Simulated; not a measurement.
This script makes vertical energies of changing the electron count of CH7BOSi, SMILES CBO[SiH3] with the Python package of the program (0.2.0).

The script, `ip.py`:
```python
'''Vertical ionisation energy and electron affinity of CH7BOSi.'''

import dft as az


def single_point(molecule, charge=0, unpaired=0):
    calc = molecule.calculation().basis(gaussian='def2-SVPD').functional('r2scan0')
    if charge:
        calc = calc.charge(charge)
    if unpaired:
        calc = calc.spin('collinear', total=unpaired)
    report = calc.run().report
    if report['published_state_doubts']:
        print('  doubts:', report['published_state_doubts'])
    return report['free_energy_ev']

GEOMETRY = '''
C     0.13150    1.58980   -0.57640
B    -0.14400    0.10260   -0.95900
O     0.75440   -0.91680   -0.48850
Si    0.16850   -1.51860    0.97400
H     0.97090    1.73100    0.05450
H    -0.81420    2.03640   -0.06320
H     0.27300    2.22140   -1.51290
H    -0.98090   -0.17810   -1.69580
H     0.97540   -2.55650    1.56950
H    -1.22390   -2.11750    0.72590
H    -0.04520   -0.45060    1.99250
'''

geometry = az.Crystal.molecule()
for line in GEOMETRY.strip().splitlines():
    symbol, *xyz = line.split()
    geometry = geometry.atom(symbol, [float(v) for v in xyz])

# delta-SCF style differences, no relaxation
parent = single_point(geometry, 0, 0)
cation = single_point(geometry, 1, 1)
print(f'E(N)   = {parent:.5f} eV')
print(f'E(N-1) = {cation:.5f} eV  (1 unpaired)')
print(f'vertical ionisation energy {cation - parent:.3f} eV')
anion = single_point(geometry, -1, 1)
print(f'E(N+1) = {anion:.5f} eV  (1 unpaired)')
print(f'vertical electron affinity {parent - anion:.3f} eV' + ('' if anion < parent else ' (unbound in this basis)'))
print(f'fundamental gap IP - EA = {cation + anion - 2 * parent:.3f} eV')
```

What does it cost to change the electron count at this fixed geometry?

At this unrelaxed geometry removing an electron costs 10.30 eV and an added one is unbound in this basis (by 0.76 eV).

The output:

Output of `python ip.py`:
```text
E(N)   = -11744.79785 eV
E(N-1) = -11734.49826 eV  (1 unpaired)
vertical ionisation energy 10.300 eV
E(N+1) = -11744.03635 eV  (1 unpaired)
vertical electron affinity -0.762 eV (unbound in this basis)
fundamental gap IP - EA = 11.061 eV
```

Total energies depend on the basis set; only differences at equal settings carry meaning. The geometry is a force-field or estimated start, not a minimum of this method, and the basis set is short of its limit. All parts are taken at fixed geometry, without zero-point energy. At an unrelaxed start these energies can be a whole eV from those at the minimum, and a small affinity can change sign. A negative electron affinity means that the anion is unbound here; its size hangs on the basis and tends to about zero as the basis grows, and so does its part in any gap built on it. The whole script took 60 s on 1 thread of Arm Neoverse V1, with other jobs on the host, peak memory 0.47 GiB.
